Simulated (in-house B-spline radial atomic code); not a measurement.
# Ac²⁺: RPA and G0W0 on different mean-field starts

Aim: see how far the highest quasi-particle level and the RPA correlation energy of Ac²⁺ depend on the orbitals that they are built on.

Program: an in-house B-spline radial atomic code, version 1. Level of theory: RPA, second order, AC-SOSEX and G0W0 (contour deformation) on a non-relativistic mean field, all electrons; no spin-orbit coupling, Breit or QED terms. These are calculated values, not measurements, unless marked.

## (1) Starting point

* element: actinium (Z = 89)
* charge: +2
* electrons: 87
* configuration: [Rn] 7s1
* next ion, run as well: [Xe] 4f14 5d10 6s2 6p6
* Hamiltonian: non-relativistic, point nucleus
* starts: Hartree-Fock, LDA (VWN5), PBE, PBE0, r2SCAN, HSE06, B3LYP, SCAN, TPSS, BHandHLYP, CAM-B3LYP, LC-ωPBE, ωB97X, PBEsol, BLYP, r2SCAN0, exchange-only LDA

Outer shells as boxes (Hund's rule):

Ac2+
```
[Rn] core
7s [↑ ]
```

## (2) The run with the Hartree-Fock start

The run's settings:

```ini
Z = 89
electrons = 87.0
configuration = [Rn] 7s1
hamiltonian = nr
method = hf
lmax = 9
spin_polarised = True
box_radius = 17.55
intervals = 56
```

Started as:

```console
> python run_gw.py task.json out
```

task.json lists these runs, among others, and the program works through them in turn.

The program writes no log. Results of the run, from its result record (rounded, main fields):

```text
{
  "status": "converged",
  "energies [hartree]": {
    "mean_field": -23721.61818,
    "exx_total": -23721.61818,
    "exchange": -408.1806972,
    "rpa": -7.0328721,
    "rpa_summed": -6.8237156,
    "direct_second_order": -7.8260789,
    "second_order_exchange": 1.929425,
    "sosex": 1.8353101
  },
  "rpa_by_multipole [hartree]": [-1.19764, -2.32983, -1.21831, -0.864664, -0.513094, -0.333795, -0.193193, -0.103822, -0.0457208, -0.0171854, -0.00525649, -0.00108226, -0.000122454],
  "polarisability [bohr^3: independent particles, RPA]": [62.2439, 40.4232],
  "gap [hartree]": 0.1446621,
  "levels [hartree]": [
    {"name": "7s up", "occ": 1, "e": -0.5573889, "sx": -0.2771841, "vxc": -0.2771841, "sc": -0.03808152, "z": 0.9624471, "qp": -0.5958507, "tail": -0.0003803531},
    {"name": "6p down", "occ": 1, "e": -1.423506, "sx": -0.8438577, "vxc": -0.8438577, "sc": -0.02583696, "z": 0.9362137, "qp": -1.451007, "tail": -0.001663737},
    {"name": "6p up", "occ": 1, "e": -1.428348, "sx": -0.8452257, "vxc": -0.8452257, "sc": -0.02469825, "z": 0.9337892, "qp": -1.454697, "tail": -0.001649853},
    {"name": "6d up", "occ": 0, "e": -0.4127267, "sx": -0.2052126, "vxc": -0.2052126, "sc": -0.05587166, "z": 0.9475798, "qp": -0.4697318, "tail": -0.001133444}
  ],
  "ion_energies [hartree]": {
    "mean_field": -23721.06214,
    "exx_total": -23721.06214,
    "exchange": -408.0480938,
    "rpa": -7.0003095,
    "rpa_summed": -6.7913045,
    "direct_second_order": -7.777494,
    "second_order_exchange": 1.9137806,
    "sosex": 1.8227853
  }
}
```

It took 16 s on 1 thread, shared host.

In the record, exx_total is the Hartree-Fock functional on the start's orbitals, rpa_summed the RPA energy up to lmax and rpa the same with the tail beyond it, gap the smallest same-spin excitation energy of the start. For a level, e is the start's value, sx and sc the exchange and correlation self-energies, vxc the start's own term, z the quasi-particle weight, and qp = e + sx − vxc + sc + tail. Deeper levels of weight under 0.85 meet poles of the self-energy and are not shown.

The 7s↑ level moves from -15.167 to -16.214 eV (weight 0.96).

The largest part of the RPA energy comes from multipole 1 (34 % of the sum).

## (3) The run with the LDA (VWN5) start

Settings: those of step 2 with these lines changed.

```diff
@@ -4,3 +4,3 @@
 hamiltonian = nr
-method = hf
+method = lda,vwn
 lmax = 9
```

Main fields:

```text
{
  "status": "refused",
  "warnings": ["an empty level lies below or at an occupied one"]
}
```

Run time: 0.3 s. Hardware: 1 thread, shared host.

The start has no gap between filled and empty levels, which RPA needs; the run is refused.

## (4) The run with the PBE start

Settings: those of step 3 with these lines changed.

```diff
@@ -4,3 +4,3 @@
 hamiltonian = nr
-method = lda,vwn
+method = pbe,pbe
 lmax = 9
```

Main fields:

```text
{
  "status": "refused",
  "warnings": ["an empty level lies below or at an occupied one"]
}
```

Run time: 0.3 s. Hardware: 1 thread, shared host.

The start has no gap between filled and empty levels, which RPA needs; the run is refused.

## (5) The run with the LC-ωPBE start

Settings: those of step 4 with these lines changed.

```diff
@@ -4,3 +4,3 @@
 hamiltonian = nr
-method = pbe,pbe
+method = lc_wpbe
 lmax = 9
```

Main fields:

```text
{
  "status": "converged",
  "energies [hartree]": {
    "mean_field": -23724.92333,
    "exx_total": -23721.57704,
    "exchange": -408.0637278,
    "rpa": -7.355731,
    "rpa_summed": -7.143115,
    "direct_second_order": -8.2813741,
    "second_order_exchange": 2.0252744,
    "sosex": 1.9155522
  },
  "rpa_by_multipole [hartree]": [-1.26701, -2.4383, -1.27747, -0.904448, -0.534277, -0.345758, -0.198796, -0.106344, -0.0466638, -0.0174946, -0.00533584, -0.00109519, -0.000123232],
  "polarisability [bohr^3: independent particles, RPA]": [58.3547, 36.9772],
  "gap [hartree]": 0.05719791,
  "levels [hartree]": [
    {"name": "7s up", "occ": 1, "e": -0.578319, "sx": -0.2962368, "vxc": -0.3201015, "sc": -0.04285669, "z": 0.9559231, "qp": -0.5977346, "tail": -0.0004237143},
    {"name": "6p down", "occ": 1, "e": -1.401036, "sx": -0.8587745, "vxc": -0.8523585, "sc": -0.02741956, "z": 0.9262757, "qp": -1.436584, "tail": -0.001711932},
    {"name": "6p up", "occ": 1, "e": -1.404899, "sx": -0.8601409, "vxc": -0.8518248, "sc": -0.02587359, "z": 0.9196141, "qp": -1.440777, "tail": -0.001688697},
    {"name": "5f up", "occ": 0, "e": -0.521121, "sx": -0.61105, "vxc": -0.8196338, "sc": -0.1585845, "z": 0.9223658, "qp": -0.4749666, "tail": -0.003844785}
  ],
  "ion_energies [hartree]": {
    "mean_field": -23724.34949,
    "exx_total": -23721.02175,
    "exchange": -407.9297983,
    "rpa": -7.3201016,
    "rpa_summed": -7.107643,
    "direct_second_order": -8.2261832,
    "second_order_exchange": 2.0083725,
    "sosex": 1.902271
  }
}
```

Wall time 17 s (1 thread, shared host).

G0W0 moves 7s↑ down by 0.528 eV, to -16.265 eV.

## (6) The run with the ωB97X start

Settings: those of step 5 with these lines changed.

```diff
@@ -4,3 +4,3 @@
 hamiltonian = nr
-method = lc_wpbe
+method = wb97x
 lmax = 9
```

Main fields:

```text
{
  "status": "converged",
  "energies [hartree]": {
    "mean_field": -23726.71321,
    "exx_total": -23721.58535,
    "exchange": -408.1105366,
    "rpa": -7.3272524,
    "rpa_summed": -7.1150525,
    "direct_second_order": -8.245226,
    "second_order_exchange": 2.0186697,
    "sosex": 1.9093491
  },
  "rpa_by_multipole [hartree]": [-1.25903, -2.43029, -1.27285, -0.901311, -0.532257, -0.344535, -0.19817, -0.106053, -0.046552, -0.0174594, -0.0053255, -0.00109378, -0.000123118],
  "polarisability [bohr^3: independent particles, RPA]": [59.1783, 37.3538],
  "gap [hartree]": 0.04250333,
  "levels [hartree]": [
    {"name": "7s up", "occ": 1, "e": -0.5678923, "sx": -0.2969931, "vxc": -0.3102605, "sc": -0.04306589, "z": 0.9542669, "qp": -0.5981188, "tail": -0.0004279131},
    {"name": "6p down", "occ": 1, "e": -1.38189, "sx": -0.850553, "vxc": -0.8241099, "sc": -0.02563611, "z": 0.9150353, "qp": -1.435643, "tail": -0.001673491},
    {"name": "6p up", "occ": 1, "e": -1.382861, "sx": -0.857598, "vxc": -0.8249955, "sc": -0.02333429, "z": 0.9087872, "qp": -1.440459, "tail": -0.001661034},
    {"name": "5f up", "occ": 0, "e": -0.525389, "sx": -0.6087135, "vxc": -0.818776, "sc": -0.1594752, "z": 0.9196745, "qp": -0.4786203, "tail": -0.003818633}
  ],
  "ion_energies [hartree]": {
    "mean_field": -23726.14505,
    "exx_total": -23721.03062,
    "exchange": -407.9791626,
    "rpa": -7.2910758,
    "rpa_summed": -7.0790279,
    "direct_second_order": -8.1888605,
    "second_order_exchange": 2.0014579,
    "sosex": 1.895902
  }
}
```

Run time: 18 s. Hardware: 1 thread, shared host.

The 7s↑ level moves from -15.453 to -16.276 eV (weight 0.95).

## (7) The members side by side

Not shown above, and also without a result: PBE0, r2SCAN, HSE06, B3LYP, SCAN, TPSS, BHandHLYP, CAM-B3LYP, PBEsol, BLYP, r2SCAN0, exchange-only LDA.

| start | level | mean field (eV) | G0W0 (eV) | weight | RPA (hartree) | RPA+SOSEX (hartree) | α, direct RPA (bohr³) | time | miss (eV) |
| --- | --- | --- | --- | --- | --- | --- | --- | --- | --- |
| Hartree-Fock | 7s↑ | -15.167 | -16.214 | 0.962 | -7.03287 | -5.19756 | 40.42 | 16 s | -1.22 |
| LC-ωPBE | 7s↑ | -15.737 | -16.265 | 0.956 | -7.35573 | -5.44018 | 36.98 | 17 s | -1.17 |
| ωB97X | 7s↑ | -15.453 | -16.276 | 0.954 | -7.32725 | -5.41790 | 37.35 | 18 s | -1.16 |

The miss is the G0W0 removal energy (the level with its sign changed) less the semi-empirical ionisation energy, 17.436 ± 0.006 eV. Times are single runs on a shared host.

Energy to remove one electron as a difference of total energies (eV), each species on its own start:

| start | mean field | HF functional | RPA | RPA+SOSEX | second order |
| --- | --- | --- | --- | --- | --- |
| Hartree-Fock | 15.13 | 15.13 | 16.02 | 15.68 | 16.03 |
| LC-ωPBE | 15.61 | 15.11 | 16.08 | 15.72 | 16.15 |
| ωB97X | 15.46 | 15.09 | 16.08 | 15.71 | 16.16 |

## (8) Outcome

```
                                       quantity                                                                  value
highest level, mean field (range over the runs)                                                  -15.737 to -15.167 eV
      highest level, G0W0 (range over the runs)                                                  -16.276 to -16.214 eV
                         RPA correlation energy                                               -7.356 to -7.033 hartree
                                      RPA+SOSEX                                             -5.4402 to -5.1976 hartree
                          runs without a result                                                               14 of 17
    semi-empirical ionisation energy (7s shell)  17.436 ± 0.006 eV (NIST Atomic Spectra Database, ionization energies)
            G0W0 removal energy less that value                                                      -1.22 to -1.16 eV
```

G0W0 turns a spread of 0.570 eV among the starts into one of 0.062 eV, 11 % of it. RPA gives the most correlation on LC-ωPBE and the least on Hartree-Fock (4.4 % apart). The semi-empirical ionisation energy is 17.436 ± 0.006 eV. G0W0 is off by about -1.17 eV (-6.7 %) in every run shown, whatever the start. Relativity, left out here, binds an s electron more tightly: it works in the direction of closing this gap. As differences of total energies the mean miss over the starts is 2.0 eV for mean field, 1.4 eV for RPA, 1.7 eV for RPA+SOSEX. For so heavy an element the non-relativistic levels are a model, not the real atom's.
